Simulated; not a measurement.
# Ga2SbN: how the settings move a single-point run, part 2 of 2

How sensitive is a single-point run of Ga2SbN to its settings? A reference run comes first, then six runs with altered input. The cell is built on a prototype (ordering on zincblende) and needn't be the phase found in nature.

Reference level DFT, r2SCAN, plane waves, PAW.

**6. Changing settings: occupations.method cold, occupations.width 0.001**

input.yaml reads:

```yaml
crystal:
  lattice:
    - [1.8618282542, 1.0749270437, 6.4465825803]
    - [-1.8618282542, 1.0749270437, 6.4465825803]
    - [0.0, -2.1498540875, 6.4465825803]
  atoms:
    - { symbol: "N", position: [0.0012379444, 0.0012379444, 0.0012379444] }
    - { symbol: Sb, position: [0.5041039005, 0.5041039005, 0.5041039005] }
    - { symbol: Ga, position: [0.6436571885, 0.6436571885, 0.6436571885] }
    - { symbol: Ga, position: [0.1010009666, 0.1010009666, 0.1010009666] }
kpoints:
  mp_grid: { grid: [6, 6, 6] }
hamiltonian:
  xc: r2scan
scf:
  occupations: { method: cold, width: 0.001 }
  n_extra_bands: 5
output:
  forces: true
  stress: true
  eigenvalues: true
```

The run is started by

```console
$ dft run input.yaml --threads 4 --pin off --max-ram 3686MiB --backend cpu --events-out ev --progress --plain --runs-dir out
```

Output, shortened:

```text
Warning: RAYON_NUM_THREADS=4 ignored (pool sized by the plan → 4); use --threads N
[...]
scf.n_extra_bands = 5 over 23 filled bands (N_el = 46.0): the run solves 28 bands
[...]
Pseudopotentials: kind: paw
Pseudopotential: N, paw, valence charge 5, recommended cutoff 500 eV (meta_gga), N.paw
Pseudopotential: Sb, paw, valence charge 15, recommended cutoff 500 eV (meta_gga), Sb.paw
Pseudopotential: Ga, paw, valence charge 13, recommended cutoff 500 eV (meta_gga), Ga.paw
Functional definition: r2SCAN
[...]
Crystal: 4 atoms, lattice volume = 77.410 Å³
Basis set: ecut = 500 eV, 1967 PW (Γ), FFT grids on a1−a3, a2−a3, a3, exchange–correlation on 120×120×200 points (64 copies of the dense FFT grid, shifted against one another)
Bands: 28, of which v1, the nominal top of the filled ones, is band 23 counted from 1 (22 counted from 0)
Symmetry: 6 space group operations
[...]
SCF converged after 16 iterations
Stability not checked: this state was not tested for a lower state beside it, because cold or Methfessel-Paxton smearing, or corrected tetrahedra, fill the levels in a way that the test cannot read (fill_not_monotonic; see scf.lower_state_search)
Free energy (F): -14463.840073 eV
[...]
E sigma→0 (E₀):  -14463.840070 eV
Entropy (-TS):   -0.000009 eV (-0.002 meV/atom)
Fermi energy:    9.640742 eV
[...]
--- Forces (eV/Å), atoms counted from 1 ---
  atom   1  N     -0.00000000    -0.00000000     0.01373094
  atom   2  Sb    -0.00000000    -0.00000000     0.23005090
  atom   3  Ga     0.00000000    -0.00000000     0.13803099
  atom   4  Ga     0.00000000     0.00000000    -0.38173492
[...]
--- Stress (GPa, compression-positive) ---
       -0.140635      -0.000000       0.000000
       -0.000000      -0.140635      -0.000000
        0.000000      -0.000000       0.935540
  P = ⅓ Tr σ = 0.2181 GPa (2.181 kbar)
--- Band table (eV; the first three rows and the last of 32) ---
[... band rows left out ...]
[...]
```

It took 6.9 s on 4 threads of Arm Neoverse V2, shared host; peak memory 0.55 GiB.

Changing the smearing moves the energy by +0.1 meV/atom (σ→0 values), and the largest force goes from 0.41 to 0.38 eV/Å.

**7. Changed: mp_grid.shift [0, 0, 0.5]**

input.yaml reads:

```yaml
crystal:
  lattice:
    - [1.8618282542, 1.0749270437, 6.4465825803]
    - [-1.8618282542, 1.0749270437, 6.4465825803]
    - [0.0, -2.1498540875, 6.4465825803]
  atoms:
    - { symbol: "N", position: [0.0012379444, 0.0012379444, 0.0012379444] }
    - { symbol: Sb, position: [0.5041039005, 0.5041039005, 0.5041039005] }
    - { symbol: Ga, position: [0.6436571885, 0.6436571885, 0.6436571885] }
    - { symbol: Ga, position: [0.1010009666, 0.1010009666, 0.1010009666] }
kpoints:
  mp_grid: { grid: [6, 6, 6], shift: [0, 0, 0.5] }
hamiltonian:
  xc: r2scan
scf:
  occupations: { method: fermi_dirac, width: 0.02 }
  n_extra_bands: 5
output:
  forces: true
  stress: true
  eigenvalues: true
```

The run is started by

```console
$ dft run input.yaml --threads 4 --pin off --max-ram 3686MiB --backend cpu --events-out ev --progress --plain --runs-dir out
```

Output, shortened:

```text
Warning: crystal.symmetry: narrowed to the stabiliser of the k-point mesh — unitary ops 6 → 2; excluded 4 operations that carry a point of the 6×6×6 mesh (shift [0, 0, 0.5]) off the mesh (the run samples exactly the mesh kpoints.mp_grid names, as under crystal.symmetry.detect: false, and [...]
Warning: RAYON_NUM_THREADS=4 ignored (pool sized by the plan → 4); use --threads N
[...]
scf.n_extra_bands = 5 over 23 filled bands (N_el = 46.0): the run solves 28 bands
[...]
Pseudopotentials: kind: paw
Pseudopotential: N, paw, valence charge 5, recommended cutoff 500 eV (meta_gga), N.paw
Pseudopotential: Sb, paw, valence charge 15, recommended cutoff 500 eV (meta_gga), Sb.paw
Pseudopotential: Ga, paw, valence charge 13, recommended cutoff 500 eV (meta_gga), Ga.paw
Functional definition: r2SCAN
[...]
Crystal: 4 atoms, lattice volume = 77.410 Å³
Basis set: ecut = 500 eV, 1967 PW (Γ), FFT grids on a1−a3, a2−a3, a3, exchange–correlation on 120×120×200 points (64 copies of the dense FFT grid, shifted against one another)
[...]
Symmetry: 2 space group operations
k-points: 63 of 216 (time reversal used)
[...]
SCF iter   1: F=—  HF=-14463.799575 eV  |F-HF|=—  |Δ(HF+E_count)|=         —  Δρ=9.73e-3  dr2=3.42e-2  dr2_τ=3.39e-2  ethr=1.77e-3  ⟨swp⟩=6.4  Hψ=8560  notcnv=0
[...]
SCF iter   8: F=-14463.828678 eV  HF=-14463.828678 eV  |F-HF|=3.48e-8  |Δ(HF+E_count)|=   4.90e-8  Δρ=6.60e-6  dr2=6.39e-8  dr2_τ=1.36e-9  ethr=2.17e-10  ⟨swp⟩=6.7  Hψ=8629  notcnv=0
[...]
SCF converged after 8 iterations
Free energy (F): -14463.828678 eV
[...]
E sigma→0 (E₀):  -14463.827803 eV
Entropy (-TS):   -0.001749 eV (-0.437 meV/atom)
Fermi energy:    9.576192 eV
[...]
--- Forces (eV/Å), atoms counted from 1 ---
  atom   1  N     -0.00000000     0.03930614    -0.01002759
  atom   2  Sb    -0.00000000     0.18432054     0.11789946
  atom   3  Ga     0.00000000    -0.03928294     0.11931096
  atom   4  Ga     0.00000000    -0.18439867    -0.22722396
[...]
--- Stress (GPa, compression-positive) ---
        0.208003      -0.000000      -0.000000
       -0.000000      -0.527130       0.327868
       -0.000000       0.327868       0.741353
  P = ⅓ Tr σ = 0.1407 GPa (1.407 kbar)
--- Band table (eV; the first three rows and the last of 63) ---
[... band rows left out ...]
[...]
```

Wall time 8.2 s (4 threads of Arm Neoverse V2, shared host); peak memory 0.59 GiB.

Changing the k-point mesh moves the energy by +3.3 meV/atom, and the largest force goes from 0.41 to 0.29 eV/Å. Sampling errors of the energy have no fixed sign.

**8. Variant: xc_grid 3**

input.yaml reads:

```yaml
crystal:
  lattice:
    - [1.8618282542, 1.0749270437, 6.4465825803]
    - [-1.8618282542, 1.0749270437, 6.4465825803]
    - [0.0, -2.1498540875, 6.4465825803]
  atoms:
    - { symbol: "N", position: [0.0012379444, 0.0012379444, 0.0012379444] }
    - { symbol: Sb, position: [0.5041039005, 0.5041039005, 0.5041039005] }
    - { symbol: Ga, position: [0.6436571885, 0.6436571885, 0.6436571885] }
    - { symbol: Ga, position: [0.1010009666, 0.1010009666, 0.1010009666] }
kpoints:
  mp_grid: { grid: [6, 6, 6] }
hamiltonian:
  xc: r2scan
scf:
  occupations: { method: fermi_dirac, width: 0.02 }
  n_extra_bands: 5
output:
  forces: true
  stress: true
  eigenvalues: true
basis:
  xc_grid: 3
```

The run is started by

```console
$ dft run input.yaml --threads 4 --pin off --max-ram 3686MiB --backend cpu --events-out ev --progress --plain --runs-dir out
```

Output, shortened:

```text
Warning: RAYON_NUM_THREADS=4 ignored (pool sized by the plan → 4); use --threads N
[...]
scf.n_extra_bands = 5 over 23 filled bands (N_el = 46.0): the run solves 28 bands
[...]
Pseudopotentials: kind: paw
Pseudopotential: N, paw, valence charge 5, recommended cutoff 500 eV (meta_gga), N.paw
Pseudopotential: Sb, paw, valence charge 15, recommended cutoff 500 eV (meta_gga), Sb.paw
Pseudopotential: Ga, paw, valence charge 13, recommended cutoff 500 eV (meta_gga), Ga.paw
Functional definition: r2SCAN
[...]
Crystal: 4 atoms, lattice volume = 77.410 Å³
Basis set: ecut = 500 eV, 1967 PW (Γ), FFT grids on a1−a3, a2−a3, a3, exchange–correlation on 90×90×150 points (27 copies of the dense FFT grid, shifted against one another)
Bands: 28, of which v1, the nominal top of the filled ones, is band 23 counted from 1 (22 counted from 0)
Symmetry: 6 space group operations
[...]
SCF iter   8: F=-14463.842022 eV  HF=-14463.842022 eV  |F-HF|=4.67e-9  |Δ(HF+E_count)|=   3.34e-8  Δρ=7.38e-6  dr2=3.92e-8  dr2_τ=7.90e-10  ethr=2.17e-10  ⟨swp⟩=8.3  Hψ=4160  notcnv=0
[...]
SCF converged after 8 iterations
Free energy (F): -14463.842022 eV
[...]
E sigma→0 (E₀):  -14463.840496 eV
Entropy (-TS):   -0.003052 eV (-0.763 meV/atom)
Fermi energy:    9.637432 eV
[...]
--- Forces (eV/Å), atoms counted from 1 ---
  atom   1  N      0.00000000     0.00000000    -0.00023284
  atom   2  Sb    -0.00000000    -0.00000000     0.26472636
  atom   3  Ga     0.00000000    -0.00000000     0.14305486
  atom   4  Ga     0.00000000     0.00000000    -0.40732906
[...]
--- Stress (GPa, compression-positive) ---
       -0.268106      -0.000000       0.000000
       -0.000000      -0.268106      -0.000000
        0.000000      -0.000000       1.019814
  P = ⅓ Tr σ = 0.1612 GPa (1.612 kbar)
--- Band table (eV; the first three rows and the last of 32) ---
[... band rows left out ...]
[...]
```

Wall time 4.2 s (4 threads of Arm Neoverse V2, shared host); peak memory 0.45 GiB.

Changing the numerical grids leaves the energy as it was (0.0 meV/atom).

**9. Comparison**

This closing draws on all 2 parts.

```
                                                            run     ending        energy change  pressure (GPa)  gap (eV)  force (eV/Å)  cycles   time
                                                      reference  converged                    0             0.2      0.00          0.41       8    6 s
                                     1: occupations.width 0.001  converged  +0.1 meV/atom (σ→0)             0.2      0.00          0.38      11  5.4 s
                                      2: occupations.width 0.05  converged  -0.4 meV/atom (σ→0)             0.1      0.00          0.40       8  4.4 s
3: occupations.method methfessel_paxton, occupations.width 0.05  converged   0.0 meV/atom (σ→0)             0.2      0.00          0.41       8  4.6 s
            4: occupations.method cold, occupations.width 0.001  converged  +0.1 meV/atom (σ→0)             0.2      0.00          0.38      16  6.9 s
                                   5: mp_grid.shift [0, 0, 0.5]  converged        +3.3 meV/atom             0.1      0.00          0.29       8  8.2 s
                                                   6: xc_grid 3  converged         0.0 meV/atom             0.2      0.00          0.41       8  4.2 s
```

Times don't compare one to one where runs were asked for different outputs or read a saved state (see the inputs); cycles may leave out searches for a lower state.

Residual by cycle in the longest SCF loop of each run; runs are numbered as in the table. The quantity is the density residual dr2, in eV.

```
cycle  reference   run 1   run 2   run 3    run 4   run 5   run 6
    1     0.0361  0.0388  0.0334  0.0367   0.0388  0.0342  0.0361
    2     0.0304  0.0358    0.03   0.031    0.033  0.0303  0.0304
    4     1.1e-4  2.1e-4  1.2e-4  1.0e-4  0.00149  1.4e-4  1.1e-4
    5     1.5e-5  1.5e-5  8.0e-6  1.5e-5   3.1e-4  1.6e-5  1.5e-5
    6     3.8e-6  3.9e-6  2.2e-6  4.1e-6   1.5e-4  2.4e-6  3.8e-6
    8     3.9e-8  9.1e-7  8.8e-9  8.3e-8   5.7e-5  6.4e-8  3.9e-8
    9          -  3.8e-7       -       -   4.6e-5       -       -
   11          -  7.4e-8       -       -   8.9e-6       -       -
   12          -       -       -       -   4.4e-6       -       -
   13          -       -       -       -   2.1e-6       -       -
   15          -       -       -       -   3.8e-7       -       -
   16          -       -       -       -   9.9e-8       -       -
```

What this shows: The pressure spans 0.1 to 0.2 GPa over the reference and the converged variants. Semilocal functionals close small gaps, so the missing gap need not be the real solid's.
